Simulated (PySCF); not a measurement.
**One shape, several levels: CBr2ClF (dibromochlorofluoromethane)**

Aim: a comparison of 5 runs (HF/3-21G, HF/6-31G, PBE0/def2-SVP, CAM-B3LYP/6-311G**, PBE/cc-pVTZ) of CBr2ClF (dibromochlorofluoromethane). The job is set up through a Python script.

The results are computed with PySCF 2.14.0.

## 1. The system as given

CBr2ClF: 5 atoms, total charge 0, spin state singlet. As SMILES, `FC(Cl)(Br)Br`. The coordinates come from a PBE0-D4/def2-TZVP relaxation.

Bond lengths: F1–C2 1.331 Å, C2–Cl3 1.752 Å, C2–Br4 1.936 Å, C2–Br5 1.936 Å. Angles: F1–C2–Cl3 108.8°, F1–C2–Br4 108.2°, F1–C2–Br5 108.2°, Cl3–C2–Br4 110.5°, Cl3–C2–Br5 110.5°, Br4–C2–Br5 110.3°.

## 2. Energy and forces at HF/3-21G (run 1)

job.py

```python
import pyscf.grad
from pyscf import gto

mol = gto.M(
    atom=[
    ('F', (1.219400, -0.708600, 0.266600)),
    ('C', (0.074700, -0.067500, 0.041700)),
    ('Cl', (-0.943400, -0.212100, 1.460600)),
    ('Br', (-0.781900, -0.877000, -1.494500)),
    ('Br', (0.481200, 1.791500, -0.315900)),
],
    spin=0,
    verbose=3,
    max_memory=1860,
    basis='3-21g',
)

myscf = mol.RHF()
myscf.conv_tol = 1e-10
myscf.kernel()
if not myscf.converged:
    myscf = myscf.newton().run(myscf.mo_coeff, myscf.mo_occ)

energy = myscf.e_tot
print('E = %.10f Eh' % energy)
grad = myscf.Gradients().kernel()
myscf.analyze()
```

The run is started by

```
$ OMP_NUM_THREADS=1 python job.py
```

The log of the run:

```text
converged SCF energy = -5713.88974364224
E = -5713.8897436422 Eh
--------------- RHF gradients ---------------
         x                y                z
0 F    -0.0264603977     0.0158103637    -0.0074193853
1 C     0.0028700277    -0.0138925224     0.0283388230
2 Cl     0.0228813875     0.0056765177    -0.0373474721
3 Br     0.0071423647     0.0105439503     0.0145392339
4 Br    -0.0064333822    -0.0181383094     0.0018888005
----------------------------------------------
**** MO energy ****
MO #1   energy= -486.819134289455  occ= 2
MO #2   energy= -486.819031155801  occ= 2
MO #3   energy= -104.14456859234   occ= 2
MO #4   energy= -64.8275028696727  occ= 2
MO #5   energy= -64.8273849789923  occ= 2
MO #6   energy= -58.0160190394516  occ= 2
MO #7   energy= -58.0159255367139  occ= 2
MO #8   energy= -58.0138171921992  occ= 2
MO #9   energy= -58.0137653593423  occ= 2
MO #10  energy= -58.0136781751295  occ= 2
MO #11  energy= -58.0136218059412  occ= 2
MO #12  energy= -26.2271363333194  occ= 2
MO #13  energy= -11.4556204793446  occ= 2
MO #14  energy= -10.5429528297696  occ= 2
MO #15  energy= -9.82026865549949  occ= 2
MO #16  energy= -9.82025470342151  occ= 2
MO #17  energy= -8.00678318481654  occ= 2
MO #18  energy= -8.0014824193429   occ= 2
MO #19  energy= -8.00147610887484  occ= 2
MO #20  energy= -7.40309305676419  occ= 2
MO #21  energy= -7.40308117439347  occ= 2
MO #22  energy= -7.39059609702374  occ= 2
MO #23  energy= -7.39058462580483  occ= 2
MO #24  energy= -7.39053720097609  occ= 2
MO #25  energy= -7.39052586339343  occ= 2
MO #26  energy= -3.13365132156582  occ= 2
MO #27  energy= -3.13267110703641  occ= 2
MO #28  energy= -3.12823210750238  occ= 2
MO #29  energy= -3.12760844678197  occ= 2
MO #30  energy= -3.12727484399433  occ= 2
MO #31  energy= -3.12696612883383  occ= 2
MO #32  energy= -3.11344133779427  occ= 2
MO #33  energy= -3.11343652324795  occ= 2
MO #34  energy= -3.11342614994357  occ= 2
MO #35  energy= -3.11342392100168  occ= 2
MO #36  energy= -1.68581708786084  occ= 2
MO #37  energy= -1.22184383424887  occ= 2
MO #38  energy= -1.08981000731663  occ= 2
MO #39  energy= -1.04314745052858  occ= 2
MO #40  energy= -0.869873812398747 occ= 2
MO #41  energy= -0.749623368067766 occ= 2
MO #42  energy= -0.746646786962078 occ= 2
MO #43  energy= -0.71650819393407  occ= 2
MO #44  energy= -0.571155822518866 occ= 2
MO #45  energy= -0.566928492525239 occ= 2
MO #46  energy= -0.51037359341445  occ= 2
MO #47  energy= -0.470753964188273 occ= 2
MO #48  energy= -0.462205847069819 occ= 2
MO #49  energy= -0.442640635727134 occ= 2
MO #50  energy= -0.434226143963279 occ= 2
MO #51  energy= -0.419131404909751 occ= 2
MO #52  energy= 0.0675446203165717 occ= 0
MO #53  energy= 0.141945784131311  occ= 0
MO #54  energy= 0.178600863780331  occ= 0
MO #55  energy= 0.325690497549483  occ= 0
MO #56  energy= 0.608748905902192  occ= 0
MO #57  energy= 0.721728560895853  occ= 0
MO #58  energy= 0.722491796877675  occ= 0
MO #59  energy= 0.758825044999424  occ= 0
MO #60  energy= 0.768062249969698  occ= 0
MO #61  energy= 0.778315125901928  occ= 0
MO #62  energy= 0.792678775436622  occ= 0
MO #63  energy= 0.829046598072499  occ= 0
MO #64  energy= 0.848013909598112  occ= 0
MO #65  energy= 0.91128849916254   occ= 0
MO #66  energy= 0.932938013828099  occ= 0
MO #67  energy= 0.977424156896908  occ= 0
MO #68  energy= 0.998446702048806  occ= 0
MO #69  energy= 1.06941441744057   occ= 0
MO #70  energy= 1.11984709135815   occ= 0
MO #71  energy= 1.80106731738428   occ= 0
MO #72  energy= 2.29688830622114   occ= 0
MO #73  energy= 2.30036282129533   occ= 0
MO #74  energy= 2.40688483225358   occ= 0
MO #75  energy= 3.95384356002957   occ= 0
 ** Mulliken atomic charges  **
charge of    0F =     -0.24633
charge of    1C =      0.15742
charge of    2Cl =     -0.01447
charge of    3Br =      0.05170
charge of    4Br =      0.05167
Dipole moment(X, Y, Z, Debye): -0.56884,  0.58400, -0.71353
```

It took 9 s on 1 thread of Intel Xeon at 2.70GHz, shared host; peak memory 0.15 GiB.

## 3. Energy and gradient at HF/6-31G (run 2)

input.py

```python
import pyscf.grad
from pyscf import gto, scf

mol = gto.M(
    atom='''
F      2.304332    -1.339060     0.503801
C      0.141163    -0.127557     0.078802
Cl    -1.782768    -0.400811     2.760134
Br    -1.477577    -1.657290    -2.824196
Br     0.909336     3.385444    -0.596964
''',
    max_memory=1860,
    basis='6-31g',
    verbose=3,
    charge=0,
    spin=0,
    unit='bohr',
)

hf = scf.RHF(mol)
hf.conv_tol = 1e-10
hf.kernel()
if not hf.converged:
    hf = hf.newton().run(hf.mo_coeff, hf.mo_occ)

e_final = hf.e_tot
print('E(%s) = %.9f' % ('HF', e_final))
grad = hf.Gradients().kernel()
dip = hf.dip_moment()
pop, q = hf.mulliken_pop()
```

The run is started by

```
$ OMP_NUM_THREADS=1 python input.py
```

The log of the run:

```text
converged SCF energy = -5740.75070806562
E(HF) = -5740.750708066
--------------- RHF gradients ---------------
         x                y                z
0 F    -0.0331298623     0.0188653272    -0.0071875452
1 C     0.0173933330    -0.0185931889     0.0234151312
2 Cl     0.0179225318     0.0052378275    -0.0310367010
3 Br     0.0045421415     0.0091514782     0.0126538480
4 Br    -0.0067281440    -0.0146614440     0.0021552670
----------------------------------------------
Dipole moment(X, Y, Z, Debye): -0.73161,  0.56117, -0.48740
 ** Mulliken pop  **
pop of  0 F 1s            1.99791
pop of  0 F 2s            0.93482
pop of  0 F 3s            1.06768
pop of  0 F 2px           0.96189
pop of  0 F 2py           1.12802
pop of  0 F 2pz           1.19440
pop of  0 F 3px           0.61092
pop of  0 F 3py           0.69950
pop of  0 F 3pz           0.73531
pop of  1 C 1s            1.99780
pop of  1 C 2s            0.64467
pop of  1 C 3s            0.85222
pop of  1 C 2px           0.56643
pop of  1 C 2py           0.59774
pop of  1 C 2pz           0.61068
pop of  1 C 3px           0.22596
pop of  1 C 3py           0.41251
pop of  1 C 3pz           0.42418
pop of  2 Cl 1s           1.99974
pop of  2 Cl 2s           1.99836
pop of  2 Cl 3s           1.39125
pop of  2 Cl 4s           0.55937
pop of  2 Cl 2px          1.99374
pop of  2 Cl 2py          1.99502
pop of  2 Cl 2pz          1.99230
pop of  2 Cl 3px          1.19357
pop of  2 Cl 3py          1.33680
pop of  2 Cl 3pz          1.03035
pop of  2 Cl 4px          0.43870
pop of  2 Cl 4py          0.61362
pop of  2 Cl 4pz          0.28135
pop of  3 Br 1s           1.99997
pop of  3 Br 2s           1.99967
pop of  3 Br 3s           1.99995
pop of  3 Br 4s           1.56474
pop of  3 Br 5s           0.38882
pop of  3 Br 2px          1.99982
pop of  3 Br 2py          1.99982
pop of  3 Br 2pz          1.99977
pop of  3 Br 3px          1.99774
pop of  3 Br 3py          1.99774
pop of  3 Br 3pz          1.99651
pop of  3 Br 4px          1.31418
pop of  3 Br 4py          1.31341
pop of  3 Br 4pz          1.06219
pop of  3 Br 5px          0.43881
pop of  3 Br 5py          0.45924
pop of  3 Br 5pz          0.22692
pop of  3 Br 3dxy         1.39790
pop of  3 Br 3dyz         1.39670
pop of  3 Br 3dz^2        1.39624
pop of  3 Br 3dxz         1.39646
pop of  3 Br 3dx2-y2      1.39792
pop of  3 Br 4dxy         0.60178
pop of  3 Br 4dyz         0.60273
pop of  3 Br 4dz^2        0.60305
pop of  3 Br 4dxz         0.60268
pop of  3 Br 4dx2-y2      0.60181
pop of  4 Br 1s           1.99997
pop of  4 Br 2s           1.99967
pop of  4 Br 3s           1.99995
pop of  4 Br 4s           1.56473
pop of  4 Br 5s           0.38883
pop of  4 Br 2px          1.99984
pop of  4 Br 2py          1.99974
pop of  4 Br 2pz          1.99984
pop of  4 Br 3px          1.99811
pop of  4 Br 3py          1.99570
pop of  4 Br 3pz          1.99818
pop of  4 Br 4px          1.38942
pop of  4 Br 4py          0.89583
pop of  4 Br 4pz          1.40454
pop of  4 Br 5px          0.52269
pop of  4 Br 5py          0.07336
pop of  4 Br 5pz          0.52895
pop of  4 Br 3dxy         1.39628
pop of  4 Br 3dyz         1.39629
pop of  4 Br 3dz^2        1.39793
pop of  4 Br 3dxz         1.39877
pop of  4 Br 3dx2-y2      1.39595
pop of  4 Br 4dxy         0.60311
pop of  4 Br 4dyz         0.60302
pop of  4 Br 4dz^2        0.60174
pop of  4 Br 4dxz         0.60118
pop of  4 Br 4dx2-y2      0.60299
 ** Mulliken atomic charges  **
charge of    0F =     -0.33045
charge of    1C =     -0.33219
charge of    2Cl =      0.17582
charge of    3Br =      0.24343
charge of    4Br =      0.24340
```

Run time: 35 s. Hardware: 1 thread of Intel Xeon at 2.70GHz, shared host; peak memory 0.17 GiB.

Runs 3 to 4 aren't shown in full; the table further down has their settings and results.

## 4. Energy and forces at PBE/cc-pVTZ (run 5)

calc.py

```python
import pyscf.grad
from pyscf import gto, dft

mol = gto.Mole()
mol.atom = '''
F      2.304332    -1.339060     0.503801
C      0.141163    -0.127557     0.078802
Cl    -1.782768    -0.400811     2.760134
Br    -1.477577    -1.657290    -2.824196
Br     0.909336     3.385444    -0.596964
'''
mol.verbose = 4
mol.basis = 'cc-pvtz'
mol.unit = 'bohr'
mol.max_memory = 1860
mol.build()

ks = dft.RKS(mol, xc='pbe')
ks.grids.level = 5
ks.conv_tol = 1e-10
ks.kernel()
if not ks.converged:
    ks = ks.newton().run(ks.mo_coeff, ks.mo_occ)

energy = ks.e_tot
print('E = %.10f Eh' % energy)
grad = ks.Gradients().kernel()
ks.analyze()
```

The run is started by

```
$ OMP_NUM_THREADS=1 python calc.py
```

The log of the run:

```text
PySCF version 2.14.0

[INPUT] num. atoms = 5
[INPUT] num. electrons = 102
[INPUT] charge = 0
[INPUT] spin (= nelec alpha-beta = 2S) = 0
[INPUT] symmetry False subgroup None
[INPUT] Mole.unit = bohr
[INPUT] Symbol           X                Y                Z      unit          X                Y                Z       unit  Magmom
[INPUT]  1 F      1.219399980794  -0.708600036055   0.266600008039 AA    2.304332000000  -1.339060000000   0.503801000000 Bohr   0.0
[INPUT]  2 C      0.074700242625  -0.067500257493   0.041700222575 AA    0.141163000000  -0.127557000000   0.078802000000 Bohr   0.0
[INPUT]  3 Cl    -0.943400197957  -0.212100047086   1.460600011885 AA   -1.782768000000  -0.400811000000   2.760134000000 Bohr   0.0
[INPUT]  4 Br    -0.781900075780  -0.877000099886  -1.494500162371 AA   -1.477577000000  -1.657290000000  -2.824196000000 Bohr   0.0
[INPUT]  5 Br     0.481199888269   1.791499813646  -0.315899744540 AA    0.909336000000   3.385444000000  -0.596964000000 Bohr   0.0

[... 91 lines left out ...]
MO #4   energy= -61.8516110216371  occ= 2
[... 15 lines left out ...]
MO #20  energy= -6.32062171187449  occ= 2
[... 15 lines left out ...]
MO #36  energy= -1.19038673906792  occ= 2
[... 15 lines left out ...]
MO #52  energy= -0.107214809441849 occ= 0
[... 15 lines left out ...]
MO #68  energy= 0.274920569404598  occ= 0
[... 15 lines left out ...]
MO #84  energy= 0.688951043360282  occ= 0
[... 15 lines left out ...]
MO #100 energy= 1.38670106200466   occ= 0
[... 15 lines left out ...]
MO #116 energy= 1.67358827512248   occ= 0
[... 15 lines left out ...]
MO #132 energy= 2.01002423839275   occ= 0
[... 15 lines left out ...]
MO #148 energy= 2.8170432812554    occ= 0
[... 15 lines left out ...]
MO #164 energy= 4.72761488677354   occ= 0
[... 15 lines left out ...]
MO #180 energy= 11.3453777464213   occ= 0
[... 149 lines left out ...]
pop of  4 Br 3py          1.99958
pop of  4 Br 3pz          1.99975
pop of  4 Br 4px          1.91172
pop of  4 Br 4py          1.19972
pop of  4 Br 4pz          1.93328
pop of  4 Br 5px          0.00172
pop of  4 Br 5py          0.00543
pop of  4 Br 5pz          0.00234
pop of  4 Br 6px          0.00020
pop of  4 Br 6py          0.00037
pop of  4 Br 6pz          0.00019
pop of  4 Br 3dxy         1.99988
pop of  4 Br 3dyz         1.99988
pop of  4 Br 3dz^2        1.99990
pop of  4 Br 3dxz         1.99991
pop of  4 Br 3dx2-y2      1.99988
pop of  4 Br 4dxy         0.00305
pop of  4 Br 4dyz         0.00252
pop of  4 Br 4dz^2        0.00165
pop of  4 Br 4dxz         0.00083
pop of  4 Br 4dx2-y2      0.00430
pop of  4 Br 5dxy         0.00044
pop of  4 Br 5dyz         0.00035
pop of  4 Br 5dz^2        0.00008
pop of  4 Br 5dxz         0.00008
pop of  4 Br 5dx2-y2      0.00015
pop of  4 Br 4f-3         0.00051
pop of  4 Br 4f-2         0.00016
pop of  4 Br 4f-1         0.00031
pop of  4 Br 4f+0         0.00017
pop of  4 Br 4f+1         0.00005
pop of  4 Br 4f+2         0.00027
pop of  4 Br 4f+3         0.00044
 ** Mulliken atomic charges  **
charge of    0F =     -0.20390
charge of    1C =      0.22212
charge of    2Cl =     -0.00832
charge of    3Br =     -0.00493
charge of    4Br =     -0.00496
Dipole moment(X, Y, Z, Debye): -0.22034,  0.11340, -0.02128
```

Run time: 5.6 min. Hardware: 1 thread of Intel Xeon at 2.70GHz, shared host; peak memory 2.5 GiB.

## 5. The series

```tsv
run	level	integration grid	energy (Eh)	dipole moment (D)	HOMO energy (eV)	LUMO energy (eV)	wall time
1	HF/3-21G	–	-5713.889744	1.08	-11.41	1.84	9 s
2	HF/6-31G	–	-5740.750708	1.04	-11.74	1.46	35 s
3	PBE0/def2-SVP	5	-5744.674958	0.43	-8.34	-1.71	66 s
4	CAM-B3LYP/6-311G**	5	-5746.626025	0.57	-9.82	-0.93	3.4 min
5	PBE/cc-pVTZ	5	-5745.508688	0.25	-7.10	-2.92	5.6 min
```

## 6. What came out

| quantity | value |
| --- | --- |
| run 5: total energy | -5745.50869 Eh |
| run 5: dipole moment | 0.25 D |
| run 5: HOMO energy | -7.10 eV |
| run 5: LUMO energy | -2.92 eV |
| run 5: HOMO–LUMO gap | 4.19 eV |
| run 5: largest force on an atom | 0.750 eV/Å |

In words: The dipole moment (its size) runs from 0.25 D (PBE/cc-pVTZ) to 1.08 D (HF/3-21G). The two ends differ in method and basis. The HOMO–LUMO gap runs from 4.19 eV (PBE/cc-pVTZ) to 13.24 eV (HF/3-21G). Totals of different functionals can't be ranked against each other. All runs together took 11 min, the longest 5.6 min.
